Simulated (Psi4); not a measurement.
# GaH2O2F (SMILES [OH][Ga]([OH])[F]): BHLYP/6-31G(d) (spherical functions)

Aim: the vertical singlet–triplet gap of GaH2O2F at BHLYP/6-31G* (spherical functions), from 2 runs. 

The calculation is run with Psi4 1.11.

3 further runs of the same task are left out: 3 that didn't finish. Runs told in other sessions of the task aren't counted.

## 1. The structure to begin with

The species is GaH2O2F (6 atoms), meant as a singlet with charge 0. As SMILES, `[OH][Ga]([OH])[F]`. The coordinates come from a PBE0-D4/def2-TZVP relaxation. This is one conformer, not always the lowest.

Bond lengths: O1–Ga2 1.769 Å, Ga2–O3 1.762 Å, Ga2–F4 1.743 Å, O1–H5 0.960 Å, O3–H6 0.960 Å. Angles: O1–Ga2–O3 123.2°, O1–Ga2–F4 118.9°, O3–Ga2–F4 117.8°, Ga2–O1–H5 113.2°, Ga2–O3–H6 112.9°.

## 2. A single-point energy at BHLYP/6-31G(d) (spherical functions)

The input, calc.py:

```python
import psi4

psi4.set_memory('2200 MB')
psi4.set_num_threads(1)
psi4.set_output_file('output.dat', False)

molecule = psi4.geometry("""
0 1
O     -0.56162660     2.55301999    -1.08621458
Ga    -0.12887932    -0.64704223    -0.22223179
O      1.50119843    -1.59171631     2.52335129
F     -1.36551610    -3.00239687    -2.16335847
H     -1.49061597     2.75711042    -2.63201055
H      2.12443011    -0.18972850     3.49315874
units au
symmetry c1
""")

psi4.set_options({
    'basis': '6-31G*',
    'puream': True,
    'e_convergence': 1e-09,
    'd_convergence': 1e-08,
    'scf_type': 'pk',
    'dft_radial_points': 99,
    'dft_spherical_points': 590,
})

e = psi4.energy('bhhlyp', molecule=molecule)
print(f'bhhlyp energy: {e:.10f} Eh')
for k, v in sorted(psi4.core.scalar_variables().items()):
    print(f'{k:45s} {v:18.10f}')
```

Command:

```console
python calc.py
```

output.dat:

```text
[...]
  Running in c1 symmetry.
[...]
  Nuclear repulsion =  297.914371546032044
[...]
  Multiplicity = 1
[...]
  Nalpha       = 29
  Nbeta        = 29
[...]
    Number of basis functions: 78
[...]
   @RKS iter   1: -2174.43869396191667   -2.56128e+00   3.58518e-02 DIIS/ADIIS
[...]
   @RKS iter  13: -2176.00402720050261   -1.36424e-12   2.50803e-09 DIIS
[...]
    Orbital Energies [Eh]
    ---------------------
    Doubly Occupied:
       1A   -374.994747     2A    -46.844564     3A    -41.441371
       4A    -41.436390     5A    -41.435850     6A    -25.271918
       7A    -19.705362     8A    -19.704682     9A     -5.910453
      10A     -4.126852    11A     -4.118472    12A     -4.117508
      13A     -1.289563    14A     -1.143191    15A     -1.136262
      16A     -1.027063    17A     -1.026335    18A     -1.021493
      19A     -1.010360    20A     -1.008277    21A     -0.601880
      22A     -0.568848    23A     -0.519045    24A     -0.478288
      25A     -0.474901    26A     -0.440565    27A     -0.416891
      28A     -0.415569    29A     -0.395689
[...]
  @RKS Final Energy: -2176.00402720050261
   => Energetics <=
    Nuclear Repulsion Energy =            297.9143715460320436
    One-Electron Energy =               -3625.9645249851546396
    Two-Electron Energy =                1205.1256892206699831
    DFT Exchange-Correlation Energy =     -53.0795629820505042
    Empirical Dispersion Energy =           0.0000000000000000
    VV10 Nonlocal Energy =                  0.0000000000000000
    Total Energy =                      -2176.0040272005026054
[...]
 Multipole Moments:
 ------------------------------------------------------------------------------------
     Multipole            Electronic (a.u.)      Nuclear  (a.u.)        Total (a.u.)
 ------------------------------------------------------------------------------------
 L = 1.  Multiply by 2.5417464519 to convert [e a0] to [Debye]
 Dipole X            :         -0.9590037            0.9789232            0.0199195
 Dipole Y            :         -2.1913528            2.9808927            0.7895398
 Dipole Z            :         -1.4906938            1.4885783           -0.0021154
 Magnitude           :                                                    0.7897939
[...]
```

On the terminal:

```text
bhhlyp energy: -2176.0040272005 Eh
CURRENT ENERGY                                  -2176.0040272005
CURRENT REFERENCE ENERGY                        -2176.0040272005
DD SOLVATION ENERGY                                 0.0000000000
DFT FUNCTIONAL TOTAL ENERGY                     -2176.0040272005
DFT TOTAL ENERGY                                -2176.0040272005
DFT VV10 ENERGY                                     0.0000000000
DFT XC ENERGY                                     -53.0795629821
GRID ELECTRONS ALPHA                               29.0000004088
GRID ELECTRONS BETA                                29.0000004088
GRID ELECTRONS TOTAL                               58.0000008176
NUCLEAR REPULSION ENERGY                          297.9143715460
ONE-ELECTRON ENERGY                             -3625.9645249852
PCM POLARIZATION ENERGY                             0.0000000000
PE ENERGY                                           0.0000000000
SCF ITERATION ENERGY                            -2176.0040272005
SCF ITERATIONS                                     13.0000000000
SCF TOTAL ENERGY                                -2176.0040272005
TWO-ELECTRON ENERGY                              1205.1256892207
XC GRID RADIAL POINTS                              99.0000000000
XC GRID SPHERICAL POINTS                          590.0000000000
XC GRID TOTAL POINTS                           337322.0000000000
```

It took 7.5 s on 1 thread of Intel Xeon 6975P-C (Granite Rapids), shared host; peak memory 0.87 GiB.

## 3. The triplet: energy and gradient at UBHLYP/6-31G(d) (spherical functions)

The input, calc.in:

```
memory 2.2 GB

molecule {
  0 3
  O
  Ga 1 r2
  O 2 r3 1 a3
  F 2 r4 3 a4 1 d4
  H 1 r5 2 a5 4 d5
  H 3 r6 2 a6 4 d6

  r2 = 1.76892
  r3 = 1.762072
  a3 = 123.2351
  r4 = 1.742668
  a4 = 117.83571
  d4 = -179.98927
  r5 = 0.960447
  a5 = 113.20602
  d5 = 0.05324
  r6 = 0.960499
  a6 = 112.92419
  d6 = -179.9743
  symmetry c1
}

set globals {
  reference            uks
  puream               true
  e_convergence        1e-09
  d_convergence        1e-08
  scf_type             pk
  dft_radial_points    99
  dft_spherical_points 590
  maxiter              100
}

gradient('bhhlyp/6-31G*')
```

Command:

```console
psi4 -i calc.in -o calc.out -n 1
```

calc.out, cut to the lines that bear on the results:

```text
[...]
  Running in c1 symmetry.
[...]
  Nuclear repulsion =  297.914345323238706
[...]
  Multiplicity = 3
[...]
  Nalpha       = 30
  Nbeta        = 28
[...]
    Number of basis functions: 78
[...]
   @UKS iter   1: -2174.07499212127686   -2.19757e+00   3.63585e-02 DIIS/ADIIS
[...]
   @UKS iter  22: -2175.77518470069981   -8.18545e-12   5.56909e-09 DIIS
[...]
   @S^2 Observed:                2.037700887E+00
[...]
  @UKS Final Energy: -2175.77518470069981
   => Energetics <=
    Nuclear Repulsion Energy =            297.9143453232387060
    One-Electron Energy =               -3625.2437076395649456
    Two-Electron Energy =                1204.5796310628345509
    DFT Exchange-Correlation Energy =     -53.0254534472082355
    Empirical Dispersion Energy =           0.0000000000000000
    VV10 Nonlocal Energy =                  0.0000000000000000
    Total Energy =                      -2175.7751847006998105
  UHF NO Occupations:
  HONO-2 :   28  A 1.9832945
  HONO-1 :   29  A 1.0000000
[...]
 Multipole Moments:
 ------------------------------------------------------------------------------------
     Multipole            Electronic (a.u.)      Nuclear  (a.u.)        Total (a.u.)
 ------------------------------------------------------------------------------------
 L = 1.  Multiply by 2.5417464519 to convert [e a0] to [Debye]
 Dipole X            :         -0.0004741            0.0011783            0.0007042
 Dipole Y            :          1.7868674           -2.5640136           -0.7771462
 Dipole Z            :          1.3291931           -2.3421604           -1.0129673
 Magnitude           :                                                    1.2767378
[...]
  -Total Gradient:
     Atom            X                  Y                   Z
    ------   -----------------  -----------------  -----------------
       1        0.000003388272     0.015757878266     0.064937676681
       2        0.000035212230    -0.047672698392    -0.029867019818
       3       -0.000016373672     0.047451685271    -0.045980848171
       4       -0.000009688879    -0.012031994569    -0.006086437212
       5       -0.000017396299    -0.016884396935     0.009519536999
       6        0.000004870831     0.013363920796     0.007496029597
[...]
```

Wall time 20 s (1 thread of Intel Xeon 6975P-C (Granite Rapids), shared host); peak memory 0.87 GiB.

## 4. Outcome

Level: BHLYP/6-31G* (spherical functions).

| quantity | value |
| --- | --- |
| singlet: total energy | -2176.00403 Eh |
| singlet: dipole moment | 2.01 D |
| singlet: HOMO energy | -10.77 eV |
| singlet: LUMO energy | -0.50 eV |
| singlet: HOMO–LUMO gap | 10.26 eV |
| triplet: total energy | -2175.77518 Eh |
| triplet: dipole moment | 3.25 D |
| triplet: HOMO energy (highest over α and β) | -4.31 eV |
| triplet: ⟨S²⟩ | 2.038 |
| triplet: largest force on an atom | 3.436 eV/Å |
| vertical energy of the triplet above the singlet | 6.227 eV |

What this shows: At this shape the triplet lies 6.23 eV (601 kJ/mol) above the singlet.
